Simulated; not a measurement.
# AsN (element-swapped structure): how the settings move a single-point run

How sensitive is a single-point run of AsN (element-swapped structure) to its settings? A reference run comes first, then four runs with altered input.

Method: reference: DFT r2SCAN, plane waves, PAW, scalar-relativistic, no spin polarisation.

## Step 1: The structure to begin with

It takes space group Fm-3m (No. 225, cubic). Conventional cell: a = 4.750 Å, b = 4.750 Å, c = 4.750 Å, α = 90.00°, β = 90.00°, γ = 90.00°. N (site symmetry m-3m) has 6 As at 2.38 Å as nearest neighbours. Around As (site symmetry m-3m) lie 6 N at 2.38 Å.

Structure file:

```
N As
1.0
     0.00000    2.37511    2.37511
     2.37511    0.00000    2.37511
     2.37511    2.37511    0.00000
N As
1 1
Direct
  0.50000 0.50000 0.50000
  0.00000 0.00000 0.00000
```

## Step 2: The reference run

File input.yaml:

```yaml
crystal:
  lattice:
    - [0.0, 2.375111, 2.375111]
    - [2.375111, 0.0, 2.375111]
    - [2.375111, 2.375111, 0.0]
  atoms:
    - { symbol: "N", position: [0.5, 0.5, 0.5] }
    - { symbol: As, position: [0.0, 0.0, 0.0] }
  symmetry: { tolerance: 0.0003 }
kpoints:
  mp_grid: { grid: [7, 7, 7], shift: [0, 0, 0] }
magnetization:
  spin_polarized: false
scf:
  occupations: { method: fermi_dirac }
hamiltonian:
  pseudopotentials: { kind: paw }
  xc: r2scan
basis:
  ecutwfc: 500
output:
  forces: true
  stress: true
  eigenvalues: true
```

Command:

```sh
$ dft run input.yaml --threads 1 --pin off --max-ram 2560MiB --backend cpu --events-out ev --progress --plain --runs-dir out
```

Log, shortened:

```text
Warning: RAYON_NUM_THREADS=1 ignored (pool sized by the plan → 1); use --threads N
[...]
Pseudopotentials: kind: paw
Pseudopotential: N, paw, valence charge 5, recommended cutoff 500 eV (meta_gga), N.paw
Pseudopotential: As, paw, valence charge 15, recommended cutoff 500 eV (meta_gga), As.paw
Functional definition: r2SCAN
[...]
Crystal: 2 atoms, lattice volume = 26.797 Å³
Basis set: ecut = 500 eV, 701 PW (Γ), exchange–correlation on 100×100×100 points (64 copies of the dense FFT grid, shifted against one another)
Bands: 14, of which v1, the nominal top of the filled ones, is band 10 counted from 1 (9 counted from 0)
Symmetry: 48 space group operations
Space group: Fm-3m (ITA 225), of the structure as read, at distance tolerance 9.0e-4 Å
k-points: 20 of 343
[...]
SCF iter   1: F=—  HF=-5246.981323 eV  |F-HF|=—  |Δ(HF+E_count)|=         —  Δρ=6.29e-3  dr2=5.38e-3  dr2_τ=1.93e-2  ethr=1.77e-3  ⟨swp⟩=5.2  Hψ=1354  notcnv=0
[...]
SCF iter   7: F=-5246.998692 eV  HF=-5246.998692 eV  |F-HF|=2.67e-8  |Δ(HF+E_count)|=   4.43e-7  Δρ=1.09e-5  dr2=3.49e-8  dr2_τ=4.56e-10  ethr=5.00e-10  ⟨swp⟩=3.4  Hψ=1032  notcnv=0
[...]
SCF converged after 7 iterations
Free energy (F): -5246.998692 eV
[...]
E sigma→0 (E₀):  -5246.993625 eV
Entropy (-TS):   -0.010135 eV (-5.067 meV/atom)
Fermi energy:    11.342334 eV
[...]
--- Forces (eV/Å), atoms counted from 1 ---
  atom   1  N      0.00000000    -0.00000000     0.00000000
  atom   2  As    -0.00000000     0.00000000    -0.00000000
[...]
--- Stress (GPa, compression-positive) ---
      -15.988034       0.000000      -0.000000
        0.000000     -15.988034       0.000000
       -0.000000       0.000000     -15.988034
  P = ⅓ Tr σ = -15.9880 GPa (-159.880 kbar)
--- Band table (eV; the first three rows and the last of 20) ---
  k-point 0: bands = ["-26.5891", "-26.5891", "-26.5891", "-26.5791", "-26.5791", "-7.0620", "4.3379", "8.5521", "8.5521", "8.5521", "16.2345", "16.2345", "16.2345", "21.2232"]
[...]
```

Run time: 1 s. Hardware: 1 thread of Intel Xeon 6975P-C (Granite Rapids), shared host; peak memory 0.37 GiB.

## Step 3: Changing settings: preconditioner none, chi_scale 0.1

Changes to input.yaml since step 2:

```diff
@@ -15,2 +15,4 @@
   occupations: { method: fermi_dirac }
+  mixing: { preconditioner: none }
+  initial_density: { chi_scale: 0.1 }
 hamiltonian:
```

Command:

```sh
$ dft run input.yaml --threads 1 --pin off --max-ram 2560MiB --backend cpu --events-out ev --progress --plain --runs-dir out
```

Log, shortened:

```text
Warning: RAYON_NUM_THREADS=1 ignored (pool sized by the plan → 1); use --threads N
[...]
[... 4 set-up lines as earlier in the session ...]
[...]
Crystal: 2 atoms, lattice volume = 26.797 Å³
Basis set: ecut = 500 eV, 701 PW (Γ), exchange–correlation on 100×100×100 points (64 copies of the dense FFT grid, shifted against one another)
Bands: 14, of which v1, the nominal top of the filled ones, is band 10 counted from 1 (9 counted from 0)
[... 2 set-up lines as earlier in the session ...]
k-points: 20 of 343
[...]
SCF iter   1: F=—  HF=-5247.098274 eV  |F-HF|=—  |Δ(HF+E_count)|=         —  Δρ=5.35e-2  dr2=1.08e0  dr2_τ=1.04e-1  ethr=3.10e-3  ⟨swp⟩=5.3  Hψ=1354  notcnv=0
[...]
SCF iter   8: F=-5246.998692 eV  HF=-5246.998692 eV  |F-HF|=4.25e-8  |Δ(HF+E_count)|=   1.74e-7  Δρ=1.22e-5  dr2=6.04e-8  dr2_τ=3.83e-10  ethr=5.00e-10  ⟨swp⟩=2.8  Hψ=955  notcnv=0
[...]
SCF converged after 8 iterations
Free energy (F): -5246.998692 eV
[...]
E sigma→0 (E₀):  -5246.993627 eV
Entropy (-TS):   -0.010131 eV (-5.065 meV/atom)
Fermi energy:    11.342225 eV
[...]
--- Forces (eV/Å), atoms counted from 1 ---
  atom   1  N      0.00000000    -0.00000000     0.00000000
  atom   2  As    -0.00000000    -0.00000000    -0.00000000
[...]
--- Stress (GPa, compression-positive) ---
      -15.988550       0.000000      -0.000000
        0.000000     -15.988550       0.000000
        0.000000      -0.000000     -15.988550
  P = ⅓ Tr σ = -15.9885 GPa (-159.885 kbar)
--- Band table (eV; the first three rows and the last of 20) ---
  k-point 0: bands = ["-26.5889", "-26.5889", "-26.5889", "-26.5789", "-26.5789", "-7.0621", "4.3378", "8.5519", "8.5519", "8.5519", "16.2345", "16.2345", "16.2345", "21.2232"]
[...]
```

Wall time 1.1 s (1 thread of Intel Xeon 6975P-C (Granite Rapids), shared host); peak memory 0.35 GiB.

With the changed mixing and start the energy agrees within 0.5 meV/atom. Cost: 8 SCF cycles against 7.

## Step 4: Changed: starting moments, spin_polarized true, occupations.method tetrahedron, xc lda

File input.yaml:

```yaml
crystal:
  lattice:
    - [0.0, 2.375111, 2.375111]
    - [2.375111, 0.0, 2.375111]
    - [2.375111, 2.375111, 0.0]
  atoms:
    - { symbol: "N", position: [0.5, 0.5, 0.5], spin: 3.0 }
    - { symbol: As, position: [0.0, 0.0, 0.0], spin: 3.0 }
  symmetry: { tolerance: 0.0003 }
kpoints:
  mp_grid: { grid: [7, 7, 7], shift: [0, 0, 0] }
magnetization:
  spin_polarized: true
scf:
  occupations: { method: tetrahedron }
hamiltonian:
  pseudopotentials: { kind: paw }
  xc: lda
basis:
  ecutwfc: 500
output:
  forces: true
  stress: true
  eigenvalues: true
```

Command:

```sh
$ dft run input.yaml --threads 1 --pin off --max-ram 2560MiB --backend cpu --events-out ev --progress --plain --runs-dir out
```

Log:

```text
Warning: output.forces, output.stress, relax.cell or npt_langevin: where a Kohn–Sham band that disperses or a degenerate level is filled in part under the method tetrahedron, the forces or the stress that this run publishes need not agree with its energy (scf.occupations.method in the input reference, under Limitations); prefer a smearing scheme for the forces or the stress
Warning: RAYON_NUM_THREADS=1 ignored (pool sized by the plan → 1); use --threads N
Engine: dft, x86_64-unknown-linux-gnu
[... 1 set-up line as earlier in the session ...]
Pseudopotential: N, paw, valence charge 5, recommended cutoff 420 eV (normal), N.paw
Pseudopotential: As, paw, valence charge 15, recommended cutoff 420 eV (normal), As.paw
Functional definition: SPW92
  exchange = slater_x
  correlation = pw_c
Crystal: 2 atoms, lattice volume = 26.797 Å³
Basis set: ecut = 500 eV, 701 PW (Γ)
Bands: 17, of which v1, the nominal top of the filled ones, is band 10 counted from 1 (9 counted from 0)
[... 2 set-up lines as earlier in the session ...]
Magnetic group: BNS 225.116 (UNI 1618), of the structure as read, at distance tolerance 9.0e-4 Å
k-points: 20 of 343
Non-local potential: N, projectors of the file, l = 0: 2, l = 1: 2, l = 2: 1
Non-local potential: As, projectors of the file, l = 0: 2, l = 1: 2, l = 2: 3, l = 3: 1
PAW form: soft (Blöchl's): semilocal exchange-correlation on the pseudo side does not see the compensation charge
PAW frozen core: N, regenerated for the run's functional, and the local potential with it (the file was generated under x = pbe(κ = 0.804, μ = 0.2195149727645171), c = pbe(β = 0.06672455060314922))
PAW frozen core: As, regenerated for the run's functional, and the local potential with it (the file was generated under x = pbe(κ = 0.804, μ = 0.2195149727645171), c = pbe(β = 0.06672455060314922))
PAW one-centre angular grid: N, 110 points (default); XC on 64 Gauss nodes
PAW one-centre angular grid: As, 590 points (default); XC on 64 Gauss nodes
Initial density: superposition of atomic densities (chi_scale 0.1, normalization cell, long waves kept (reshape's long-wave potential 0.00 eV rms))
Starting moments: Σ|m| = 6 μB on 2 of 2 sites
Initial wavefunctions: pseudopotential atomic-orbital guess
Functional: x = slater, c = lda
iter 1 solved again at ethr=1.23e-3 eV; its pass at ethr=3.10e-3 eV (dr2=2.46e-1 eV) is discarded
SCF iter   1: F=—  HF=-5141.586857 eV  |F-HF|=—  |Δ(HF+E_count)|=         —  Δρ=2.47e-1 (↑2.37e-1 ↓2.47e-1)  dr2=2.46e-1  dr2_m=1.43e1  M=0.561 μB ∫|m|=0.869 μB  β_m=0.30  ethr=1.23e-3  ⟨swp⟩=1.0  Hψ=4289  notcnv=0
preconditioner: auto → none  [metal: no gap  n_scr=8 (ndim 8)  ℏωp=22.7 eV  f_vac=0.000  sad-step TF]
SCF iter   2: F=—  HF=-5143.374387 eV  |F-HF|=—  |Δ(HF+E_count)|=    1.79e0  Δρ=1.81e-1 (↑1.72e-1 ↓1.81e-1)  dr2=2.24e-1  dr2_m=7.62e0  M=0.222 μB ∫|m|=0.762 μB  β_m=0.30  ethr=1.23e-3  ⟨swp⟩=1.5  Hψ=806  notcnv=0
SCF iter   3: F=—  HF=-5144.587262 eV  |F-HF|=—  |Δ(HF+E_count)|=    1.21e0  Δρ=1.42e-1 (↑1.42e-1 ↓1.19e-1)  dr2=1.09e0  dr2_m=4.03e0  M=0.066 μB ∫|m|=0.675 μB  β_m=0.30  ethr=1.12e-3  ⟨swp⟩=2.9  Hψ=1256  notcnv=0  defer=1
SCF iter   4: F=—  HF=-5144.939398 eV  |F-HF|=—  |Δ(HF+E_count)|=   3.52e-1  Δρ=9.75e-2 (↑9.75e-2 ↓8.78e-2)  dr2=1.33e-1  dr2_m=2.09e0  M=0.012 μB ∫|m|=0.574 μB  β_m=0.30  ethr=1.12e-3  ⟨swp⟩=2.1  Hψ=1178  notcnv=0  defer=65
SCF iter   5: F=—  HF=-5145.204505 eV  |F-HF|=—  |Δ(HF+E_count)|=   2.65e-1  Δρ=6.65e-2 (↑6.65e-2 ↓6.63e-2)  dr2=3.46e-4  dr2_m=1.08e0  M=0.001 μB ∫|m|=0.476 μB  β_m=0.30  ethr=6.67e-4  ⟨swp⟩=2.1  Hψ=894  notcnv=0  defer=71
SCF iter   6: F=—  HF=-5145.364060 eV  |F-HF|=—  |Δ(HF+E_count)|=   1.60e-1  Δρ=4.92e-2 (↑4.72e-2 ↓4.92e-2)  dr2=6.44e-3  dr2_m=5.70e-1  M=0.000 μB ∫|m|=0.392 μB  β_m=0.30  ethr=1.73e-6  ⟨swp⟩=3.0  Hψ=1384  notcnv=0  defer=73
SCF iter   7: F=—  HF=-5145.451296 eV  |F-HF|=—  |Δ(HF+E_count)|=   8.72e-2  Δρ=3.58e-2 (↑3.58e-2 ↓3.45e-2)  dr2=1.47e-3  dr2_m=3.03e-1  M=0.000 μB ∫|m|=0.329 μB  β_m=0.30  ethr=1.73e-6  ⟨swp⟩=3.5  Hψ=1453  notcnv=0  defer=76
SCF iter   8: F=—  HF=-5145.499581 eV  |F-HF|=—  |Δ(HF+E_count)|=   4.83e-2  Δρ=2.63e-2 (↑2.56e-2 ↓2.63e-2)  dr2=3.78e-4  dr2_m=1.65e-1  M=0.000 μB ∫|m|=0.270 μB  β_m=0.30  ethr=1.73e-6  ⟨swp⟩=3.1  Hψ=1394  notcnv=0  defer=78
SCF iter   9: F=—  HF=-5145.527358 eV  |F-HF|=—  |Δ(HF+E_count)|=   2.78e-2  Δρ=1.96e-2 (↑1.91e-2 ↓1.96e-2)  dr2=2.02e-4  dr2_m=9.20e-2  M=0.000 μB ∫|m|=0.224 μB  β_m=0.30  ethr=1.73e-6  ⟨swp⟩=3.9  Hψ=1325  notcnv=0  defer=78
Mixer restart at iter 9: flushing history
spin-set hold released at iteration 9 (site moments contracting): the magnetisation degrees of freedom join the quasi-Newton model from the next iteration; the mixer history was flushed
SCF iter  10: F=—  HF=-5145.543621 eV  |F-HF|=—  |Δ(HF+E_count)|=   1.63e-2  Δρ=1.46e-2 (↑1.46e-2 ↓1.45e-2)  dr2=5.09e-6  dr2_m=5.23e-2  M=0.000 μB ∫|m|=0.186 μB  β_m=0.65  ethr=1.01e-6  ⟨swp⟩=3.5  Hψ=1323  notcnv=0  defer=78
SCF iter  11: F=—  HF=-5145.570240 eV  |F-HF|=—  |Δ(HF+E_count)|=   2.66e-2  Δρ=4.75e-3 (↑5.76e-4 ↓4.75e-3)  dr2=6.03e-3  dr2_m=1.68e-3  M=0.000 μB ∫|m|=0.052 μB  β_m=0.66  ethr=2.55e-8  ⟨swp⟩=4.6  Hψ=1957  notcnv=0  defer=78
SCF iter  12: F=—  HF=-5145.570685 eV  |F-HF|=—  |Δ(HF+E_count)|=   4.45e-4  Δρ=3.68e-3 (↑3.68e-3 ↓3.28e-4)  dr2=4.33e-3  dr2_m=8.64e-4  M=0.000 μB ∫|m|=0.039 μB  β_m=0.64  ethr=2.55e-8  ⟨swp⟩=4.2  Hψ=1895  notcnv=0  defer=79
SCF iter  13: F=—  HF=-5145.570663 eV  |F-HF|=—  |Δ(HF+E_count)|=   2.17e-5  Δρ=1.14e-3 (↑1.14e-3 ↓3.01e-4)  dr2=2.33e-4  dr2_m=1.26e-4  M=0.000 μB ∫|m|=0.015 μB  β_m=0.82  ethr=2.55e-8  ⟨swp⟩=4.0  Hψ=1641  notcnv=0  defer=79
SCF iter  14: F=—  HF=-5145.570743 eV  |F-HF|=—  |Δ(HF+E_count)|=   7.99e-5  Δρ=2.10e-4 (↑2.10e-4 ↓4.83e-5)  dr2=9.16e-6  dr2_m=4.03e-6  M=0.000 μB ∫|m|=0.003 μB  β_m=0.76  ethr=2.55e-8  ⟨swp⟩=3.2  Hψ=1292  notcnv=0  defer=79
SCF iter  15: F=—  HF=-5145.570745 eV  |F-HF|=—  |Δ(HF+E_count)|=   2.27e-6  Δρ=1.94e-5 (↑1.94e-5 ↓2.77e-6)  dr2=1.11e-7  dr2_m=2.84e-8  M=0.000 μB ∫|m|=0.000 μB  β_m=0.67  ethr=2.55e-8  ⟨swp⟩=2.4  Hψ=936  notcnv=0  defer=79
iter 16 did not close the SCF: its close was put off for a magnetic moment that had not settled (scf_convergence_deferred on its scf_iter line)
SCF iter  16: F=-5145.570745 eV  HF=-5145.570745 eV  |F-HF|=3.18e-10  |Δ(HF+E_count)|=   1.75e-9  Δρ=7.41e-7 (↑7.00e-7 ↓7.41e-7)  dr2=4.15e-10  dr2_m=5.72e-11  M=0.000 μB ∫|m|=0.000 μB  β_m=0.70  ethr=5.00e-10  ⟨swp⟩=5.9  Hψ=2319  notcnv=0
iter 17 met the thresholds in force, and the SCF goes on: an eigenvalue changes by 280.64 meV, over its tolerance of 10.00 meV (output.eigenvalues, Limitations)
SCF iter  17: F=-5145.570745 eV  HF=-5145.570745 eV  |F-HF|=5.46e-12  |Δ(HF+E_count)|=  1.11e-10  Δρ=1.75e-7 (↑1.28e-7 ↓1.75e-7)  dr2=8.56e-13  dr2_m=5.18e-12  M=0.000 μB ∫|m|=0.000 μB  β_m=0.85  ethr=2.08e-12  ⟨swp⟩=1.0  Hψ=2222  notcnv=0
SCF iter  18: F=-5145.570745 eV  HF=-5145.570745 eV  |F-HF|=2.73e-12  |Δ(HF+E_count)|=  4.55e-12  Δρ=2.10e-8 (↑1.56e-8 ↓2.10e-8)  dr2=2.12e-14  dr2_m=7.91e-14  M=0.000 μB ∫|m|=0.000 μB  ethr=1.00e-12  ⟨swp⟩=1.0  Hψ=1441  notcnv=0
SCF 1 converged in 18 iterations: F = -5145.570745 eV  dr2 = 2.12e-14
WARN: the starting moments were not kept: the SCF closed with an absolute magnetisation of 3.6e-7 μB, where they sum to 6 μB in size (2 sites). That is at most 0.1 of that sum. Measured as dr2_m measures the in/out step, that magnetisation stands 3.3e-14 eV from none, at or under the dr2_threshold of 1.0e-7 eV: it is no larger than a step whose dr2_m would equal this threshold. The system may hold no moment; this SCF shows only that its start led to no more than that. To try another start: raise the starting moments (crystal.atoms[].spin, magnetization.per_species, magnetization.initial_magnetization, or on a non-collinear deck that types none of these the spinor_matrix: blocks that start its atoms; where the total moment is fixed, keep their sum and leave initial_magnetization as it is; typed ones take the place of any that the run laid by itself, positive ones on a crystal's lanthanoids without a Hubbard term where scf.initial_density.shell_occupations: [] is typed) or, if the notice of its spin-set hold's release reads "site moments contracting" or "site moments show no strong build", lengthen the hold (scf.mixing.spin_hold: { on: { confirm: 4 } }). Each may lead to a state that holds a moment. A second SCF, from the converged charge density, with the starting moments and any scf.initial_density.shell_occupations laid on it anew, would have followed, and was not run: the deck does not ask for one (magnetization.retry_lost_moments is false, the default). To let it run, set magnetization.retry_lost_moments: true and run the deck again, where that key's refused combinations let it; where memory then withholds it, that run's warning says so.
this state was not tested for a lower state beside it, because cold or Methfessel-Paxton smearing, or corrected tetrahedra, fill the levels in a way that the test cannot read (fill_not_monotonic; see scf.lower_state_search)
SCF converged after 18 iterations
an eigenvalue changed by more than its tolerance at an iteration that met the thresholds in force, so the SCF went on 1 time: the last check found none over its tolerance
Magnetization: 0.0000 μB (10.0000 up, 10.0000 down)
Absolute magnetization: 0.0000 μB (∫|ρ↑−ρ↓|, with the PAW one-centre terms)
Spin contamination: 0.0000 ħ² per cell (⟨S²⟩ above its minimum at these occupations)
Per-site moments (μB) at R_I (Å): [(-1.7548076417525032e-7, 0.9797332875), (9.129922805836054e-8, 0.9797332875)]
Free energy (F): -5145.570745 eV
Harris-Foulkes:  -5145.570745 eV  (|F-HF|=2.73e-12)
Internal energy: -5145.570745 eV  (E = F + TS)
E sigma→0 (E₀):  -5145.570745 eV
Fermi energy:    10.824942 eV
--- Per-component energies (eV) ---
  E_band       = -219.992040
  E_kinetic    = 223.258536
  E_local      = -1642.291678  (includes V_loc(G=0)·N_el)
  E_nonlocal   = -618.061347
  E_hartree    = 879.516223
  E_xc         = -136.244319
  E_vxc        = -152.553211  (∫ρ·V_xc dr)
  E_paw        = -1868.852827  (= ΣΔE_a)
  E_vpaw       = 210.623213  (= ΣTr[D̂ρ^β])
  E_aug_tail   = 0.000005  (compensation charges beyond the density's cutoff)
  E_ewald      = -1985.050613
  E_core_change = 2.155274  (= ΣΔE_core)
  E_smearing   = -0.000000  (= −TS)
  E_closure    = 0.000000  (closes the sum)
  Σ components = -5145.570745   (vs F -5145.570745, Δ=0.00e0)
--- Forces (eV/Å), atoms counted from 1 ---
  atom   1  N      0.00000000     0.00000000    -0.00000000
  atom   2  As    -0.00000000     0.00000000     0.00000000
  max |Σ_I F_I| component: 6.72e-30 eV/Å
--- Stress (GPa, compression-positive) ---
      -21.061611       0.000000       0.000000
        0.000000     -21.061611       0.000000
        0.000000      -0.000000     -21.061611
  P = ⅓ Tr σ = -21.0616 GPa (-210.616 kbar)
--- Band table (eV; the first three rows and the last of 40) ---
  k-point 0 ↑: bands = ["-25.9646", "-25.9646", "-25.9646", "-25.9527", "-25.9527", "-6.2146", "4.5736", "8.5611", "8.5611", "8.5611", "15.7095", "15.7095", "15.7095", "20.3779", "20.3779", "20.3779", "23.7308"]
  k-point 1 ↑: bands = ["-25.9642", "-25.9635", "-25.9635", "-25.9528", "-25.9528", "-5.8892", "3.5598", "8.5866", "8.5866", "9.0718", "14.5920", "14.8594", "14.8594", "19.8658", "21.0900", "21.0900", "25.7042"]
  k-point 2 ↑: bands = ["-25.9634", "-25.9620", "-25.9620", "-25.9521", "-25.9521", "-4.9463", "1.4806", "8.7014", "8.7014", "9.7879", "12.8899", "13.3560", "13.3560", "19.9826", "22.9159", "22.9159", "27.2885"]
  k-point 19 ↓: bands = ["-25.9630", "-25.9590", "-25.9572", "-25.9532", "-25.9508", "-2.5389", "0.2993", "4.2944", "5.4322", "9.6596", "12.6974", "15.5524", "16.0354", "20.2756", "22.5898", "28.1658", "29.4650"]
```

It took 1.5 s on 1 thread of Intel Xeon 6975P-C (Granite Rapids), shared host; peak memory 0.31 GiB.

A change of functional puts the total energy on another scale; the pressure goes from -16.0 to -21.1 GPa and the gap on the mesh goes from 0.40 to 0.45 eV. The spin polarisation and smearing changed too.

(Part 1 of 2 ends here.)
